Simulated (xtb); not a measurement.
# GFN-FF run of singlet CH3BF2O

Wanted: an optimisation with harmonic vibrations of singlet CH3BF2O. 

The results are computed with xtb 6.7.1.

2 further runs of the same task are left out: 2 set aside as unsound or not needed.

### Step 1. Starting point

CH3BF2O: 8 atoms, total charge 0, spin state singlet. As SMILES of the parent species, `[BH2-]OC(F)F`. The shape is that of a GFN2-xTB optimisation. This is one conformer, not always the lowest. That shape belongs to the parent species and isn't relaxed for this state. The run starts from this shape.

Bond lengths: B1–O2 1.597 Å, O2–C3 1.258 Å, C3–F4 1.437 Å, C3–F5 1.417 Å, B1–H6 1.210 Å, B1–H7 1.216 Å, C3–H8 1.110 Å. Angles: B1–O2–C3 116.2°, O2–C3–F4 114.5°, O2–C3–F5 113.3°, F4–C3–F5 99.0°, O2–B1–H6 109.6°, O2–B1–H7 109.1°, O2–C3–H8 119.3°, F4–C3–H8 103.6°, F5–C3–H8 104.8°, H6–B1–H7 115.0°.

### Step 2. An optimisation with harmonic vibrations at GFN-FF

File mol.coord:

```
$coord
     -1.545984942556      2.529606287685      0.144507356750  b
      0.263975842349      0.577197947506      1.564069621569  o
      1.084098083175     -1.231099878410      0.257815335183  c
      0.115292190863     -3.665671839288      0.972056221246  f
      3.696228710723     -1.699260628525      0.619357737346  f
     -3.705242704337      1.782729831449      0.241809354907  h
     -0.738693942116      2.896213155863     -1.976181094827  h
      0.830326761899     -1.189733773542     -1.823434532174  h
$end
```

On the command line:

```sh
$ xtb mol.coord --gff --cma --json --ohess tight --uhf 0 > mol.out 2> xtb.err
```

Standard output:

```text
* xtb version 6.7.1
[...]
   *** GEOMETRY OPTIMIZATION CONVERGED AFTER 61 ITERATIONS ***
[...]
         ::                     SUMMARY                     ::
         :::::::::::::::::::::::::::::::::::::::::::::::::::::
         :: total energy              -0.958692619670 Eh    ::
         :: gradient norm              0.000243344133 Eh/a0 ::
         ::.................................................::
         :: bond energy               -0.919008916759 Eh    ::
         :: angle energy               0.001318666409 Eh    ::
         :: torsion energy             0.000002650866 Eh    ::
         :: repulsion energy           0.048293070875 Eh    ::
         :: electrostat energy        -0.084796136621 Eh    ::
         :: dispersion energy         -0.002192177574 Eh    ::
         :: HB energy                  0.000000000000 Eh    ::
         :: XB energy                  0.000000000000 Eh    ::
         :: bonded atm energy         -0.002309776865 Eh    ::
         :: external energy            0.000000000000 Eh    ::
         :: add. restraining           0.000000000000 Eh    ::
         :: total charge              -0.000000000000 e     ::
[...]
molecular dipole:
                 x           y           z       tot (Debye)
 q only:       -0.846      -0.081      -0.456       2.451
           -------------------------------------------------
          |                Geometry Summary                 |
[...]
 projected vibrational frequencies (cm⁻¹)
eigval :       -0.00    -0.00    -0.00     0.00     0.00     0.00
eigval :       65.23   190.76   241.71   256.27   447.09   461.34
eigval :      546.20   713.20   843.50   893.46   998.40  1046.05
eigval :     1232.42  1302.50  1368.29  2300.75  2366.09  2942.16
 reduced masses (amu)
   1: 15.91   2: 17.52   3: 15.60   4: 12.75   5: 13.25   6: 16.55   7: 12.31   8: 11.16
   9:  2.07  10:  4.07  11: 17.15  12: 16.88  13: 14.15  14:  4.96  15:  5.38  16: 11.28
  17:  7.52  18:  7.65  19: 11.80  20:  7.65  21:  8.21  22:  1.59  23:  2.30  24:  1.84
[...]
         ::                  THERMODYNAMIC                  ::
         :::::::::::::::::::::::::::::::::::::::::::::::::::::
         :: total free energy          -0.945182210550 Eh   ::
         ::.................................................::
         :: total energy               -0.958692619670 Eh   ::
         :: zero point energy           0.042742705609 Eh   ::
         :: G(RRHO) w/o ZPVE           -0.029232296489 Eh   ::
         :: G(RRHO) contrib.            0.013510409121 Eh   ::
         :::::::::::::::::::::::::::::::::::::::::::::::::::::
[...]
          | TOTAL ENERGY               -0.958692619670 Eh   |
          | TOTAL ENTHALPY             -0.908872348721 Eh   |
          | TOTAL FREE ENERGY          -0.945182210550 Eh   |
          | GRADIENT NORM               0.000243344133 Eh/α |
[...]
[WARNING] Runtime exception occurred
-1- gfnff_setup: Could not read topology file.
########################################################################
[...]
```

Standard error:

```text
normal termination of xtb
```

It also wrote vibspectrum:

```text
$vibrational spectrum
#  mode     symmetry     wave number   IR intensity    selection rules
#                         cm**(-1)      (km*mol⁻¹)        IR
     1                      -0.00         0.00000          -
     2                      -0.00         0.00000          -
     3                      -0.00         0.00000          -
     4                       0.00         0.00000          -
     5                       0.00         0.00000          -
     6                       0.00         0.00000          -
     7        a             65.23        11.94787         YES
     8        a            190.76        11.41125         YES
     9        a            241.71         0.56036         YES
    10        a            256.27         0.69773         YES
    11        a            447.09         0.24943         YES
    12        a            461.34         3.92152         YES
    13        a            546.20         3.57000         YES
    14        a            713.20         2.27140         YES
    15        a            843.50         3.97394         YES
    16        a            893.46         2.65566         YES
    17        a            998.40         5.17073         YES
    18        a           1046.05         1.47978         YES
    19        a           1232.42         3.42632         YES
    20        a           1302.50         1.70174         YES
    21        a           1368.29         3.59614         YES
    22        a           2300.75        65.24544         YES
    23        a           2366.09        34.26255         YES
    24        a           2942.16        71.21225         YES
$end
```

Wall time 0.029 s (1 thread of Intel Xeon 6975P-C (Granite Rapids), shared host).

### Step 3. Results

Level: GFN-FF.

| quantity | value |
| --- | --- |
| steric energy (arbitrary zero) | -0.95869 Eh |
| dipole moment (from atomic charges) | 2.45 D |
| dispersion energy | -5.76 kJ/mol |
| lowest harmonic wavenumber | 65 cm⁻¹ |
| highest harmonic wavenumber | 2942 cm⁻¹ |
| zero-point energy | 112.2 kJ/mol |

At the final geometry: Bond lengths: B1–O2 1.331 Å, O2–C3 1.397 Å, C3–F4 1.335 Å, C3–F5 1.335 Å, B1–H6 1.177 Å, B1–H7 1.181 Å, C3–H8 1.105 Å. Angles: B1–O2–C3 108.7°, O2–C3–F4 110.8°, O2–C3–F5 110.8°, F4–C3–F5 111.8°, O2–B1–H6 118.5°, O2–B1–H7 119.5°, O2–C3–H8 106.8°, F4–C3–H8 108.2°, F5–C3–H8 108.1°, H6–B1–H7 122.0°. All 18 modes are real, so the shape is a minimum at this level.
